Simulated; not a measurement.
# PtPb (100): surface bands without and with spin-orbit coupling

Which states of the PtPb (100) slab sit at its faces? Bands are computed with their weight on the outer planes, first scalar-relativistic and then with spin-orbit coupling at the same geometry.

Program: an electronic-structure code. Level of theory: DFT PBEsol, scalar-relativistic, plane waves, PAW. These are calculated values, not measurements.

1 further run of the same task is left out (set aside as unsound or not needed).

## 1. Starting point

It takes space group Pmm2 (No. 25, orthorhombic). Conventional cell: a = 3.741 Å, b = 7.274 Å, c = 23.638 Å, α = 90.00°, β = 90.00°, γ = 90.00°. Pt (site symmetry mm2) has 6 Pb at 2.83 to 2.86 Å and 2 Pt at 2.88 Å as nearest neighbours. Pb (site symmetry m) is surrounded by 4 Pt at 2.84 to 2.86 Å. Pt (site symmetry mm2) is surrounded by 6 Pb at 2.81 to 2.84 Å. Pt (site symmetry mm2) is surrounded by 4 Pt at 2.75 to 2.88 Å and 4 Pb at 2.76 Å. Around Pb (site symmetry m) lie 7 Pt at 2.76 to 3.00 Å. Pt (site symmetry mm2) has 2 Pt at 2.64 Å and 4 Pb at 2.78 Å as nearest neighbours. Pt (site symmetry mm2) has 2 Pt at 2.75 Å and 6 Pb at 2.85 to 3.00 Å as nearest neighbours. Pb (site symmetry m) is surrounded by 5 Pt at 2.78 to 3.08 Å. Only part of the 9 independent sites is listed.

As a file:

```
CELL_PARAMETERS angstrom
3.74050 0.00000 0.00000
0.00000 7.27361 0.00000
0.00000 0.00000 23.63833
ATOMIC_POSITIONS crystal
Pt 0.00000 0.25000 0.40450
Pb 0.50000 0.01165 0.34978
Pb 0.50000 0.48835 0.34978
Pt 0.00000 0.75000 0.39130
Pt 0.50000 0.25000 0.49723
Pb 0.00000 0.97246 0.48868
Pb 0.00000 0.52754 0.48868
Pt 0.50000 0.75000 0.54256
Pt 0.00000 0.25000 0.58264
Pb 0.50000 0.02549 0.64169
Pb 0.50000 0.47451 0.64169
Pt 0.00000 0.75000 0.62146
```

Miller indices refer to the conventional cell of the relaxed bulk, P6_3/mmc (No. 194): a = 3.741 Å, b = 3.741 Å, c = 7.274 Å, α = 90.00°, β = 90.00°, γ = 120.00°.

As cut, it was a (100) slab, 8.6 Å thick as cut, with 15 Å of vacuum; its outer planes are Pt (top) and Pt (bottom); it was relaxed in an earlier run.

## 2. Bands of the relaxed slab

A dipole layer in the vacuum cancels the field that periodic copies would set up if the slab's two faces differ.

Contents of input.yaml:

```yaml
crystal:
  lattice:
    - [3.7405046393, 0.0, 0.0]
    - [0.0, 7.2736141888, 0.0]
    - [0.0, 0.0, 23.6383254415]
  atoms:
    - { symbol: Pt, position: [0.0, 0.25, 0.4045032357] }
    - { symbol: Pb, position: [0.5, 0.01164825, 0.349783146] }
    - { symbol: Pb, position: [0.5, 0.48835175, 0.349783146] }
    - { symbol: Pt, position: [0.0, 0.75, 0.3912978121] }
    - { symbol: Pt, position: [0.5, 0.25, 0.4972291118] }
    - { symbol: Pb, position: [0.0, -0.0275413234, 0.4886812568] }
    - { symbol: Pb, position: [0.0, 0.5275413234, 0.4886812568] }
    - { symbol: Pt, position: [0.5, 0.75, 0.5425612885] }
    - { symbol: Pt, position: [0.0, 0.25, 0.5826389384] }
    - { symbol: Pb, position: [0.5, 0.0254944104, 0.6416911697] }
    - { symbol: Pb, position: [0.5, 0.4745055896, 0.6416911697] }
    - { symbol: Pt, position: [0.0, 0.75, 0.6214584685] }
basis:
  ecutwfc: 420
kpoints:
  mp_grid: { grid: [9, 5, 1] }
  band_path:
    path: [[0.5, 0, 0], [0, 0, 0], [0, 0.5, 0], [0.5, 0.5, 0], [0, 0, 0]]
    npoints: 12
hamiltonian:
  xc: pbesol
scf:
  occupations: { method: gaussian, width: 0.1 }
  n_extra_bands: 30
output:
  forces: true
  eigenvalues: true
  populations: true
  fatbands: true
  write_density: true
  write_potential: true
  elf: true
  volumetric_format: npy
efield:
  axis: 3
  dipole_correction: true
  ramp_width: 0.04
```

The run is started by

```bash
> dft run input.yaml --threads 4 --pin off --max-ram 10240MiB --backend cpu --events-out ev --progress --plain --runs-dir out
```

## 3. The same slab, spin-orbit coupling on

Changes to input.yaml since step 2:

```diff
@@ -29,3 +29,3 @@
   occupations: { method: gaussian, width: 0.1 }
-  n_extra_bands: 30
+  n_extra_bands: 60
 output:
@@ -39,2 +39,5 @@
   volumetric_format: npy
+magnetization:
+  noncollinear: true
+  spin_orbit: true
 efield:
```

What does the calculation give?

**Answer**, as computed:

```
quantity  value
```

**Reading.** Without spin-orbit coupling, states with over 78 % of their weight on the two outermost planes of each face (which hold 58 % of the atoms) lie within 0.3 eV of the Fermi level on 14 % of the path, at X, Γ, S among the named points.

Time and hardware: 4 timed runs behind this (inputs of 4 to 12 atoms; 1 unconverged or failed) lasted 33 s to 39 min of wall time each, on 4 threads of Arm Neoverse V1. For example: PBEsol cell relaxation (4 atoms), 33 s; PBEsol single point (12 atoms), 4.7 min; PBEsol relaxation (12 atoms), 15 min. The times give a sense of scale, and aren't a controlled comparison. The hosts were shared with other jobs. The program was a development build.
